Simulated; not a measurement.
# TlSiF6: further runs on a relaxed guess, part 3 of 4

This session takes a relaxed cell of TlSiF6 and sets out to compute bands, density of states and charges, repeat the electronic structure at other levels of theory and measure the bulk modulus from energies at several volumes.

DFT PBE, scalar-relativistic, plane waves, PAW. Earlier steps stand in the parts before.

## Step 5: Volume × 0.97

File input.yaml:

```yaml
crystal:
  lattice:
    - [-2.8023849755, 2.8023849755, 4.0971896994]
    - [2.8023849755, -2.8023849755, 4.0971896994]
    - [2.8023849755, 2.8023849755, -4.0971896994]
  atoms:
    - { symbol: Tl, position: [0.0, 0.0, 0.0] }
    - { symbol: Si, position: [0.5, 0.5, 0.0] }
    - { symbol: F, position: [0.2291068261, 0.3633581423, 0.5924649683] }
    - { symbol: F, position: [0.6366418577, 0.2291068261, 0.8657486838] }
    - { symbol: F, position: [0.7072089142, 0.7072089142, 0.0] }
    - { symbol: F, position: [0.7708931739, 0.6366418577, 0.4075350317] }
    - { symbol: F, position: [0.3633581423, 0.7708931739, 0.1342513162] }
    - { symbol: F, position: [0.2927910858, 0.2927910858, 0.0] }
basis:
  ecutwfc: 420
kpoints:
  mp_grid: { grid: [10, 10, 10] }
hamiltonian:
  xc: pbe
scf:
  occupations: { method: gaussian, width: 0.1 }
output:
  forces: true
  stress: true
  eigenvalues: true
relax:
  adjacent_minimum: "off"
  f_tol: 0.01
  max_steps: 30
  cell: { stress_tol: 0.1, fix: [volume] }
```

Command:

```
dft run input.yaml --threads 1 --pin off --max-ram 2560MiB --backend cpu --events-out ev --progress --plain --runs-dir out
```

Output:

```text
Warning: RAYON_NUM_THREADS=1 ignored (pool sized by the plan → 1); use --threads N
Engine: dft, x86_64-unknown-linux-gnu
Pseudopotentials: kind: paw
Pseudopotential: Tl, paw, valence charge 13, recommended cutoff 420 eV (normal), Tl.paw
Pseudopotential: Si, paw, valence charge 4, recommended cutoff 420 eV (normal), Si.paw
Pseudopotential: F, paw, valence charge 7, recommended cutoff 420 eV (normal), F.paw
Functional definition: PBE
  parameter kappa = 0.804
  parameter beta = 0.06672455060314922
  exchange = pbe_x(kappa = kappa, mu = beta*pi^2/3)
  correlation = pbe_c(beta = beta)
Crystal: 8 atoms, lattice volume = 128.707 Å³
Basis set: ecut = 420 eV, 2525 PW (Γ), exchange–correlation on 80×80×80 points (8 copies of the dense FFT grid, shifted against one another)
Bands: 38, of which v1, the nominal top of the filled ones, is band 30 counted from 1 (29 counted from 0)
Symmetry: 8 space group operations
Space group: I4/m (ITA 87), of the structure as read, at distance tolerance 5.0e-5 Å
k-points: 144 of 1000
Non-local potential: Tl, projectors of the file, l = 0: 2, l = 1: 2, l = 2: 2, l = 3: 1
Non-local potential: Si, projectors of the file, l = 0: 2, l = 1: 2, l = 2: 2
Non-local potential: F, projectors of the file, l = 0: 2, l = 1: 2, l = 2: 1
PAW form: soft (Blöchl's): semilocal exchange-correlation on the pseudo side does not see the compensation charge
PAW one-centre angular grid: Tl, 590 points (default); XC on 64 Gauss nodes
PAW one-centre angular grid: Si, 110 points (default); XC on 64 Gauss nodes
PAW one-centre angular grid: F, 110 points (default); XC on 64 Gauss nodes
Initial density: superposition of atomic densities (neutral atoms: chi_scale 0, normalization atom), corrected by the library's trained network
Initial wavefunctions: pseudopotential atomic-orbital guess
Functional: x = pbe(κ = 0.804, μ = 0.2195149727645171), c = pbe(β = 0.06672455060314922)
SCF iter   1: F=—  HF=-16933.897312 eV  |F-HF|=—  |Δ(HF+E_count)|=         —  Δρ=4.10e-3  dr2=7.74e-3  ethr=1.77e-3  ⟨swp⟩=6.3  Hψ=26041  notcnv=0  defer=72
preconditioner: auto → LDOS  [metal: Δε(μ)=0.004 eV  Ē_g=17.779 eV  σ=0.100 eV  W_gap=0.02  n_scr=26 (ndim 8)  ℏωp=25.1 eV  f_vac=0.277  D(μ)=5.01/eV (n_scr^D=50)  β→1.0]
SCF iter   2: F=—  HF=-16933.899516 eV  |F-HF|=—  |Δ(HF+E_count)|=   2.20e-3  Δρ=1.25e-3  dr2=2.36e-3  ethr=1.31e-5  ⟨swp⟩=2.0  Hψ=11742  notcnv=0  defer=132
SCF iter   3: F=—  HF=-16933.898984 eV  |F-HF|=—  |Δ(HF+E_count)|=   5.32e-4  Δρ=9.71e-4  dr2=1.29e-3  ethr=4.00e-6  ⟨swp⟩=2.3  Hψ=9201  notcnv=0  defer=132
SCF iter   4: F=—  HF=-16933.898883 eV  |F-HF|=—  |Δ(HF+E_count)|=   1.01e-4  Δρ=5.72e-4  dr2=7.29e-4  ethr=2.19e-6  ⟨swp⟩=1.1  Hψ=5514  notcnv=0  defer=132
SCF iter   5: F=—  HF=-16933.898654 eV  |F-HF|=—  |Δ(HF+E_count)|=   2.29e-4  Δρ=2.45e-4  dr2=5.97e-5  ethr=1.23e-6  ⟨swp⟩=2.5  Hψ=8521  notcnv=0  defer=132
SCF iter   6: F=—  HF=-16933.898665 eV  |F-HF|=—  |Δ(HF+E_count)|=   1.11e-5  Δρ=6.96e-5  dr2=4.20e-6  ethr=1.01e-7  ⟨swp⟩=2.6  Hψ=8249  notcnv=0  defer=132
SCF iter   7: F=—  HF=-16933.898665 eV  |F-HF|=—  |Δ(HF+E_count)|=   5.02e-8  Δρ=2.53e-5  dr2=4.45e-7  ethr=7.11e-9  ⟨swp⟩=2.0  Hψ=9011  notcnv=0  defer=132
SCF iter   8: F=—  HF=-16933.898666 eV  |F-HF|=—  |Δ(HF+E_count)|=   1.29e-7  Δρ=1.22e-5  dr2=1.38e-7  ethr=1.69e-10  ⟨swp⟩=10.9  Hψ=24930  notcnv=0
SCF iter   9: F=-16933.898666 eV  HF=-16933.898666 eV  |F-HF|=1.01e-8  |Δ(HF+E_count)|=  4.66e-10  Δρ=5.01e-6  dr2=2.37e-8  ethr=1.69e-10  ⟨swp⟩=5.0  Hψ=19604  notcnv=0
SCF 1 converged in 9 iterations: F = -16933.898666 eV  dr2 = 2.37e-8
relax step   1: F+E_penalty+E_count = -16933.89866555 eV  Δ(F+E_penalty+E_count) = +0.000e0 eV  max|allowed force component| = 3.434e-1 eV/Å  Δτ_max = 0.0000 Å  P = +2.701 GPa  Ω = 128.707 Å³  fix = [volume]  reactions: volume +2.701 GPa  (9 SCF iters, dr2 threshold 1.00e-7 eV, accepted)
Initial density: handed on by an earlier stage of this run
Initial wavefunctions: those handed on with the density
iter 1 solved again at ethr=4.19e-6 eV; its pass at ethr=3.10e-3 eV (dr2=2.47e-3 eV) is discarded
SCF iter   1: F=—  HF=-16933.911578 eV  |F-HF|=—  |Δ(HF+E_count)|=         —  Δρ=3.38e-3  dr2=2.50e-3  ethr=4.19e-6  ⟨swp⟩=2.0  Hψ=26053  notcnv=0
preconditioner: auto → LDOS  [metal: Δε(μ)=0.003 eV  Ē_g=17.724 eV  σ=0.100 eV  W_gap=0.01  n_scr=26 (ndim 8)  ℏωp=25.1 eV  f_vac=0.273  D(μ)=5.13/eV (n_scr^D=50)  β→1.0]
SCF iter   2: F=—  HF=-16933.911994 eV  |F-HF|=—  |Δ(HF+E_count)|=   4.16e-4  Δρ=8.11e-4  dr2=3.31e-4  ethr=4.19e-6  ⟨swp⟩=2.0  Hψ=9702  notcnv=0
SCF iter   3: F=—  HF=-16933.911934 eV  |F-HF|=—  |Δ(HF+E_count)|=   6.00e-5  Δρ=2.87e-4  dr2=6.60e-5  ethr=5.61e-7  ⟨swp⟩=2.0  Hψ=9604  notcnv=0
SCF iter   4: F=—  HF=-16933.911923 eV  |F-HF|=—  |Δ(HF+E_count)|=   1.02e-5  Δρ=1.37e-4  dr2=2.58e-5  ethr=1.12e-7  ⟨swp⟩=2.0  Hψ=9167  notcnv=0
SCF iter   5: F=—  HF=-16933.911919 eV  |F-HF|=—  |Δ(HF+E_count)|=   4.48e-6  Δρ=9.50e-5  dr2=1.15e-5  ethr=4.37e-8  ⟨swp⟩=1.0  Hψ=5472  notcnv=0
SCF iter   6: F=—  HF=-16933.911916 eV  |F-HF|=—  |Δ(HF+E_count)|=   2.57e-6  Δρ=2.20e-5  dr2=1.10e-6  ethr=1.96e-8  ⟨swp⟩=2.4  Hψ=8796  notcnv=0
SCF iter   7: F=-16933.911916 eV  HF=-16933.911916 eV  |F-HF|=3.69e-8  |Δ(HF+E_count)|=   2.83e-7  Δρ=9.50e-6  dr2=8.22e-8  ethr=1.36e-9  ⟨swp⟩=6.5  Hψ=22518  notcnv=0
SCF 2 converged in 7 iterations: F = -16933.911916 eV  dr2 = 8.22e-8
relax step   2: F+E_penalty+E_count = -16933.91191609 eV  Δ(F+E_penalty+E_count) = -1.325e-2 eV  max|allowed force component| = 2.166e-1 eV/Å  Δτ_max = 0.0283 Å  P = +2.002 GPa  Ω = 128.707 Å³  energy of the carried Pulay correction = +1.460e-16 eV  fix = [volume]  reactions: volume +2.002 GPa  (7 SCF iters, dr2 threshold 8.00e-7 eV, accepted)
Basis set: ecut = 420 eV, 2517 PW (Γ), exchange–correlation on 80×80×80 points (8 copies of the dense FFT grid, shifted against one another)
iter 1 solved again at ethr=1.11e-5 eV; its pass at ethr=3.10e-3 eV (dr2=6.56e-3 eV) is discarded
SCF iter   1: F=—  HF=-16933.917765 eV  |F-HF|=—  |Δ(HF+E_count)|=         —  Δρ=5.41e-3  dr2=6.59e-3  ethr=1.11e-5  ⟨swp⟩=2.1  Hψ=27475  notcnv=0
preconditioner: auto → LDOS  [metal: Δε(μ)=0.004 eV  Ē_g=17.628 eV  σ=0.100 eV  W_gap=0.02  n_scr=26 (ndim 8)  ℏωp=25.1 eV  f_vac=0.269  D(μ)=5.28/eV (n_scr^D=58)  β→1.0]
SCF iter   2: F=—  HF=-16933.918758 eV  |F-HF|=—  |Δ(HF+E_count)|=   9.94e-4  Δρ=1.34e-3  dr2=9.18e-4  ethr=1.11e-5  ⟨swp⟩=2.0  Hψ=9625  notcnv=0
SCF iter   3: F=—  HF=-16933.918520 eV  |F-HF|=—  |Δ(HF+E_count)|=   2.39e-4  Δρ=4.74e-4  dr2=1.88e-4  ethr=1.56e-6  ⟨swp⟩=2.0  Hψ=9607  notcnv=0
SCF iter   4: F=—  HF=-16933.918531 eV  |F-HF|=—  |Δ(HF+E_count)|=   1.09e-5  Δρ=2.39e-4  dr2=8.02e-5  ethr=3.18e-7  ⟨swp⟩=2.0  Hψ=8861  notcnv=0
SCF iter   5: F=—  HF=-16933.918517 eV  |F-HF|=—  |Δ(HF+E_count)|=   1.40e-5  Δρ=1.66e-4  dr2=3.56e-5  ethr=1.36e-7  ⟨swp⟩=1.0  Hψ=5472  notcnv=0
SCF iter   6: F=—  HF=-16933.918509 eV  |F-HF|=—  |Δ(HF+E_count)|=   7.99e-6  Δρ=3.65e-5  dr2=2.98e-6  ethr=6.03e-8  ⟨swp⟩=2.5  Hψ=8562  notcnv=0
SCF iter   7: F=-16933.918508 eV  HF=-16933.918508 eV  |F-HF|=9.86e-8  |Δ(HF+E_count)|=   6.77e-7  Δρ=1.55e-5  dr2=2.17e-7  ethr=1.36e-9  ⟨swp⟩=7.0  Hψ=23398  notcnv=0
SCF 3 converged in 7 iterations: F = -16933.918508 eV  dr2 = 2.17e-7
relax step   3: F+E_penalty+E_count = -16933.91850776 eV  Δ(F+E_penalty+E_count) = -6.592e-3 eV  max|allowed force component| = 2.299e-2 eV/Å  Δτ_max = 0.0449 Å  P = +0.866 GPa  Ω = 128.707 Å³  energy of the carried Pulay correction = -7.299e-17 eV  fix = [volume]  reactions: volume +0.866 GPa  (7 SCF iters, dr2 threshold 8.00e-7 eV, accepted)
iter 1 solved again at ethr=2.26e-6 eV; its pass at ethr=3.10e-3 eV (dr2=1.33e-3 eV) is discarded
SCF iter   1: F=—  HF=-16933.917926 eV  |F-HF|=—  |Δ(HF+E_count)|=         —  Δρ=2.70e-3  dr2=1.35e-3  ethr=2.26e-6  ⟨swp⟩=2.1  Hψ=25608  notcnv=0
preconditioner: auto → LDOS  [metal: Δε(μ)=0.000 eV  Ē_g=17.677 eV  σ=0.100 eV  W_gap=0.00  n_scr=26 (ndim 8)  ℏωp=25.1 eV  f_vac=0.270  D(μ)=5.13/eV (n_scr^D=50)  β→1.0]
SCF iter   2: F=—  HF=-16933.918289 eV  |F-HF|=—  |Δ(HF+E_count)|=   3.64e-4  Δρ=4.57e-4  dr2=1.02e-4  ethr=2.26e-6  ⟨swp⟩=2.0  Hψ=9469  notcnv=0
SCF iter   3: F=—  HF=-16933.918265 eV  |F-HF|=—  |Δ(HF+E_count)|=   2.42e-5  Δρ=1.32e-4  dr2=1.82e-5  ethr=1.72e-7  ⟨swp⟩=2.0  Hψ=9584  notcnv=0
SCF iter   4: F=—  HF=-16933.918291 eV  |F-HF|=—  |Δ(HF+E_count)|=   2.64e-5  Δρ=5.55e-5  dr2=5.67e-6  ethr=3.08e-8  ⟨swp⟩=2.6  Hψ=9701  notcnv=0
SCF iter   5: F=—  HF=-16933.918291 eV  |F-HF|=—  |Δ(HF+E_count)|=   7.50e-7  Δρ=3.82e-5  dr2=3.12e-6  ethr=9.61e-9  ⟨swp⟩=1.0  Hψ=5472  notcnv=0
SCF iter   6: F=—  HF=-16933.918290 eV  |F-HF|=—  |Δ(HF+E_count)|=   8.52e-7  Δρ=3.12e-5  dr2=1.09e-6  ethr=5.29e-9  ⟨swp⟩=2.0  Hψ=8054  notcnv=0
SCF iter   7: F=—  HF=-16933.918290 eV  |F-HF|=—  |Δ(HF+E_count)|=   1.76e-7  Δρ=9.72e-6  dr2=1.04e-7  ethr=1.85e-9  ⟨swp⟩=2.7  Hψ=9288  notcnv=0
SCF iter   8: F=-16933.918290 eV  HF=-16933.918290 eV  |F-HF|=5.18e-9  |Δ(HF+E_count)|=   3.13e-8  Δρ=3.31e-6  dr2=1.02e-8  ethr=5.60e-11  ⟨swp⟩=5.4  Hψ=20128  notcnv=0
SCF 4 converged in 8 iterations: F = -16933.918290 eV  dr2 = 1.02e-8
relax step   4: F+E_penalty+E_count = -16933.91828961 eV  Δ(F+E_penalty+E_count) = +2.182e-4 eV  max|allowed force component| = 7.282e-2 eV/Å  Δτ_max = 0.0228 Å  P = +0.979 GPa  Ω = 128.707 Å³  energy of the carried Pulay correction = +1.460e-16 eV  fix = [volume]  (8 SCF iters, dr2 threshold 3.30e-8 eV, rejected (line search))
iter 1 solved again at ethr=7.05e-7 eV; its pass at ethr=3.10e-3 eV (dr2=4.16e-4 eV) is discarded
SCF iter   1: F=—  HF=-16933.918853 eV  |F-HF|=—  |Δ(HF+E_count)|=         —  Δρ=1.50e-3  dr2=4.30e-4  ethr=7.05e-7  ⟨swp⟩=2.0  Hψ=25022  notcnv=0
preconditioner: auto → LDOS  [metal: Δε(μ)=0.004 eV  Ē_g=17.664 eV  σ=0.100 eV  W_gap=0.02  n_scr=26 (ndim 8)  ℏωp=25.1 eV  f_vac=0.270  D(μ)=5.22/eV (n_scr^D=50)  β→1.0]
SCF iter   2: F=—  HF=-16933.918952 eV  |F-HF|=—  |Δ(HF+E_count)|=   9.96e-5  Δρ=2.50e-4  dr2=3.51e-5  ethr=7.05e-7  ⟨swp⟩=2.0  Hψ=9504  notcnv=0
SCF iter   3: F=—  HF=-16933.918981 eV  |F-HF|=—  |Δ(HF+E_count)|=   2.83e-5  Δρ=8.65e-5  dr2=1.10e-5  ethr=5.95e-8  ⟨swp⟩=2.0  Hψ=9256  notcnv=0
SCF iter   4: F=—  HF=-16933.918979 eV  |F-HF|=—  |Δ(HF+E_count)|=   1.18e-6  Δρ=5.16e-5  dr2=5.12e-6  ethr=1.87e-8  ⟨swp⟩=2.0  Hψ=9286  notcnv=0
SCF iter   5: F=—  HF=-16933.918979 eV  |F-HF|=—  |Δ(HF+E_count)|=   7.81e-7  Δρ=4.15e-5  dr2=2.64e-6  ethr=8.68e-9  ⟨swp⟩=1.0  Hψ=5472  notcnv=0
SCF iter   6: F=—  HF=-16933.918978 eV  |F-HF|=—  |Δ(HF+E_count)|=   6.99e-7  Δρ=1.99e-5  dr2=4.64e-7  ethr=4.48e-9  ⟨swp⟩=2.6  Hψ=8863  notcnv=0
SCF iter   7: F=—  HF=-16933.918978 eV  |F-HF|=—  |Δ(HF+E_count)|=   8.29e-8  Δρ=4.19e-6  dr2=1.52e-8  ethr=7.86e-10  ⟨swp⟩=2.2  Hψ=8946  notcnv=0
SCF iter   8: F=—  HF=-16933.918978 eV  |F-HF|=—  |Δ(HF+E_count)|=   2.17e-9  Δρ=1.63e-6  dr2=2.37e-9  ethr=2.58e-11  ⟨swp⟩=2.0  Hψ=8563  notcnv=0
SCF iter   9: F=—  HF=-16933.918978 eV  |F-HF|=—  |Δ(HF+E_count)|=  2.91e-11  Δρ=9.22e-7  dr2=8.28e-10  ethr=4.02e-12  ⟨swp⟩=2.5  Hψ=8991  notcnv=0
SCF iter  10: F=-16933.918978 eV  HF=-16933.918978 eV  |F-HF|=4.00e-11  |Δ(HF+E_count)|=  7.28e-12  Δρ=2.71e-7  dr2=6.73e-11  ethr=1.00e-12  ⟨swp⟩=4.5  Hψ=18360  notcnv=0
SCF 5 converged in 10 iterations: F = -16933.918978 eV  dr2 = 6.73e-11
relax step   5: F+E_penalty+E_count = -16933.91897787 eV  Δ(F+E_penalty+E_count) = -4.701e-4 eV  max|allowed force component| = 3.510e-3 eV/Å  Δτ_max = 0.0111 Å  P = +1.022 GPa  Ω = 128.707 Å³  fix = [volume]  reactions: volume +1.022 GPa  (10 SCF iters, accepted)
Initial wavefunctions: pseudopotential atomic-orbital guess (no wavefunctions were taken with the density)
iter 1 solved again at ethr=1.48e-7 eV; its pass at ethr=3.10e-3 eV (dr2=8.71e-5 eV) is discarded
SCF iter   1: F=—  HF=-16933.918878 eV  |F-HF|=—  |Δ(HF+E_count)|=         —  Δρ=5.85e-5  dr2=2.91e-7  ethr=1.48e-7  ⟨swp⟩=3.1  Hψ=41991  notcnv=0
preconditioner: auto → LDOS  [metal: Δε(μ)=0.004 eV  Ē_g=17.663 eV  σ=0.100 eV  W_gap=0.02  n_scr=26 (ndim 8)  ℏωp=25.1 eV  f_vac=0.270  D(μ)=5.23/eV (n_scr^D=50)  β→1.0]
SCF iter   2: F=—  HF=-16933.919048 eV  |F-HF|=—  |Δ(HF+E_count)|=   1.70e-4  Δρ=3.86e-6  dr2=1.09e-8  ethr=4.93e-10  ⟨swp⟩=2.0  Hψ=9771  notcnv=0
SCF iter   3: F=—  HF=-16933.919048 eV  |F-HF|=—  |Δ(HF+E_count)|=   4.86e-9  Δρ=1.82e-6  dr2=3.13e-9  ethr=1.84e-11  ⟨swp⟩=2.6  Hψ=9403  notcnv=0
SCF iter   4: F=—  HF=-16933.919048 eV  |F-HF|=—  |Δ(HF+E_count)|=  1.49e-10  Δρ=1.21e-6  dr2=1.16e-9  ethr=5.30e-12  ⟨swp⟩=2.4  Hψ=8896  notcnv=0
SCF iter   5: F=-16933.919048 eV  HF=-16933.919048 eV  |F-HF|=1.89e-10  |Δ(HF+E_count)|=  3.42e-10  Δρ=5.34e-7  dr2=2.83e-10  ethr=1.00e-12  ⟨swp⟩=4.7  Hψ=24018  notcnv=0
SCF 6 converged in 5 iterations: F = -16933.919048 eV  dr2 = 2.83e-10
relax step   6: F+E_penalty+E_count = -16933.91904770 eV  Δ(F+E_penalty+E_count) = -6.983e-5 eV  max|allowed force component| = 3.673e-3 eV/Å  Δτ_max = 0.0000 Å  P = +1.030 GPa  Ω = 128.707 Å³  fix = [volume]  reactions: volume +1.030 GPa  stress off target by 4.93e-2 GPa on what of the cell is left free  SCF on the basis re-selected at this cell (its energy is not comparable with the rows above)  (5 SCF iters)
basis re-selected at this cell: Δ(F+E_penalty+E_count) = -6.983e-5 eV, ΔP = +0.007 GPa vs the last step (what re-selecting the basis moved, of the pressure what is left beyond the Pulay correction that the steps carried, after the strain that the cell walked since its last selection, with what the two solves' SCF thresholds leave and, on support functions, any second-order correction that the steps lacked; it is no measure of the basis error at this ecutwfc). This SCF's stress stands 4.93e-2 GPa from its target on what of the cell is left free (relax.cell.stress_tol is 1.00e-1 GPa) and its largest allowed force component is 3.67e-3 eV/Å (relax.f_tol is 1.00e-2 eV/Å): within both
SCF converged after 5 iterations
Free energy (F): -16933.919048 eV
Harris-Foulkes:  -16933.919048 eV  (|F-HF|=1.89e-10)
Internal energy: -16933.892906 eV  (E = F + TS)
E sigma→0 (E₀):  -16933.905977 eV
Entropy (-TS):   -0.026142 eV (-3.268 meV/atom)
Fermi energy:    1.937426 eV
--- Per-component energies (eV) ---
  E_band       = -405.107309
  E_kinetic    = 1625.110764
  E_local      = -5575.072803  (includes V_loc(G=0)·N_el)
  E_nonlocal   = 781.207891
  E_hartree    = 2122.311666
  E_xc         = -761.518348
  E_vxc        = -798.915609  (∫ρ·V_xc dr)
  E_paw        = -11887.114146  (= ΣΔE_a)
  E_vpaw       = -682.073632  (= ΣTr[D̂ρ^β])
  E_aug_tail   = 0.012339  (compensation charges beyond the density's cutoff)
  E_ewald      = -3238.830269
  E_smearing   = -0.026142  (= −TS)
  E_closure    = 0.000000  (closes the sum)
  Σ components = -16933.919048   (vs F -16933.919048, Δ=0.00e0)
--- Forces (eV/Å), atoms counted from 1 ---
  atom   1  Tl     0.00000000    -0.00000000     0.00000000
  atom   2  Si     0.00000000     0.00000000     0.00000000
  atom   3  F     -0.00239619     0.00046703     0.00000000
  atom   4  F      0.00046703     0.00239619    -0.00000000
  atom   5  F      0.00000000     0.00000000     0.00367311
  atom   6  F      0.00239619    -0.00046703     0.00000000
  atom   7  F     -0.00046703    -0.00239619    -0.00000000
  atom   8  F     -0.00000000     0.00000000    -0.00367311
  max |Σ_I F_I| component: 1.30e-18 eV/Å
--- Stress (GPa, compression-positive) ---
        1.004927       0.000002       0.000000
       -0.000002       1.004927       0.000000
        0.000000       0.000000       1.078842
  P = ⅓ Tr σ = 1.0296 GPa (10.296 kbar)
--- Band table (eV; the first three rows and the last of 144) ---
  k-point 0: bands = ["-21.9146", "-20.7106", "-20.7106", "-20.6796", "-20.3112", "-20.2561", "-7.8909", "-7.8845", "-7.7540", "-7.7442", "-7.7442", "-7.0040", "-4.4440", "-4.2886", "-4.2886", "-2.7104", "-2.5169", "-2.5169", "-2.0146", "-2.0047", "-1.0937", "-1.0800", "-1.0800", "-1.0614", "-1.0275", "-0.8537", "-0.8537", "-0.1387", "-0.1387", "1.1353", "9.3140", "9.3714", "9.3714", "9.6323", "11.9576", "12.3048", "13.6922", "13.6922"]
  k-point 1: bands = ["-21.9064", "-20.7228", "-20.7173", "-20.6803", "-20.3040", "-20.2538", "-7.9141", "-7.8865", "-7.7525", "-7.7446", "-7.7428", "-6.9390", "-4.4321", "-4.2977", "-4.2698", "-2.6713", "-2.5275", "-2.5080", "-2.2148", "-1.9978", "-1.2481", "-1.1080", "-1.0637", "-1.0167", "-0.9066", "-0.8784", "-0.8158", "-0.1611", "-0.1413", "1.2525", "8.8745", "9.2906", "9.3414", "10.2868", "11.9617", "12.1623", "13.7835", "13.9686"]
  k-point 2: bands = ["-21.8857", "-20.7488", "-20.7344", "-20.6819", "-20.2902", "-20.2490", "-7.9986", "-7.8862", "-7.7464", "-7.7457", "-7.7394", "-6.7264", "-4.4010", "-4.3097", "-4.2278", "-2.7276", "-2.5538", "-2.5314", "-2.4787", "-1.9741", "-1.3430", "-1.2228", "-1.0800", "-0.9901", "-0.9583", "-0.9062", "-0.5521", "-0.2152", "-0.1478", "1.5031", "8.5070", "9.2309", "9.2726", "11.1151", "11.8892", "11.9133", "14.0564", "14.4374"]
  k-point 143: bands = ["-21.8722", "-20.7137", "-20.7137", "-20.6932", "-20.3109", "-20.3007", "-8.2738", "-7.8833", "-7.7551", "-7.7306", "-7.7306", "-5.7003", "-4.2359", "-4.2359", "-4.2330", "-3.9383", "-2.7263", "-2.3169", "-2.3169", "-2.0125", "-1.5994", "-1.3268", "-1.3268", "-1.0251", "-0.8356", "-0.8356", "-0.6830", "-0.2502", "-0.2502", "2.1542", "8.5016", "9.2083", "9.2083", "10.7319", "11.9612", "13.7397", "14.9636", "14.9636"]
--- Relaxed structure (5 steps of the walk, 4 accepted, 1 SCFs on fresh bases) ---
  F+E_penalty+E_count = -16933.91904770 eV   max|allowed force component| = 3.673e-3 eV/Å   (the final SCF, on the basis selected at the relaxed cell)
  cell:  # Å, volume = 128.7068 Å³
    - [-2.7965755569395676, 2.7965755569395676, 4.114229834408511]
    - [2.7965755569395676, -2.7965755569395676, 4.114229834408511]
    - [2.7965755569395676, 2.7965755569395676, -4.114229834408511]
  atoms:
    - { symbol: Tl, position: [-7.076158088991064e-20, -1.868272373180105e-19, -2.708198649988993e-19] }
    - { symbol: Si, position: [0.5, 0.5, -2.708198649988989e-19] }
    - { symbol: F, position: [0.22171614606550166, 0.3716141292438246, 0.5933302753093262] }
    - { symbol: F, position: [0.6283858707561754, 0.22171614606550166, 0.850102016821677] }
    - { symbol: F, position: [0.7080826235447708, 0.7080826235447708, -2.70819864998899e-19] }
    - { symbol: F, position: [0.7782838539344983, 0.6283858707561755, 0.40666972469067375] }
    - { symbol: F, position: [0.37161412924382475, 0.7782838539344983, 0.14989798317832287] }
    - { symbol: F, position: [0.29191737645522914, 0.29191737645522914, -2.708198649988989e-19] }
```

Wall time 8.6 min (1 thread of Intel Xeon at 2.50GHz (Skylake/Cascade Lake), shared host); peak memory 0.78 GiB.

The steps of the relaxation:

| step | E - E(step 1) (eV/cell) | largest force component (eV/Å) | pressure (GPa) | volume (Å³) |
| --- | --- | --- | --- | --- |
| 1 | 0.0000 | 0.3434 | 2.70 | 128.71 |
| 2 | -0.0132 | 0.2166 | 2.00 | 128.71 |
| 3 | -0.0198 | 0.0230 | 0.87 | 128.71 |
| 4 | -0.0196 | 0.0728 | 0.98 | 128.71 |
| 5 | -0.0203 | 0.0035 | 1.02 | 128.71 |
| 6 | -0.0204 | 0.0037 | 1.03 | 128.71 |

Step 1 is the start. Step 6 repeats the geometry before it on a plane-wave basis chosen anew for that cell, so its energy need not be comparable with the rows above. Step 4 was tried and not accepted.

Lengths and angles in the start's conventional setting:

|  | before | after | change |
| --- | --- | --- | --- |
| a (Å) | 5.605 | 5.593 | -0.2 % |
| b (Å) | 5.605 | 5.593 | -0.2 % |
| c (Å) | 8.194 | 8.228 | +0.4 % |
| volume (Å³/atom) | 16.09 | 16.09 | 0.0 % |
| shortest distance (Å) | 1.698 | 1.712 | +0.8 % |
| space group (0.01 Å) | I4/m | I4/m | same |

The run keeps the 8 symmetry operations of the start, so it could not have lowered the symmetry.

(Continued in part 4 of 4.)
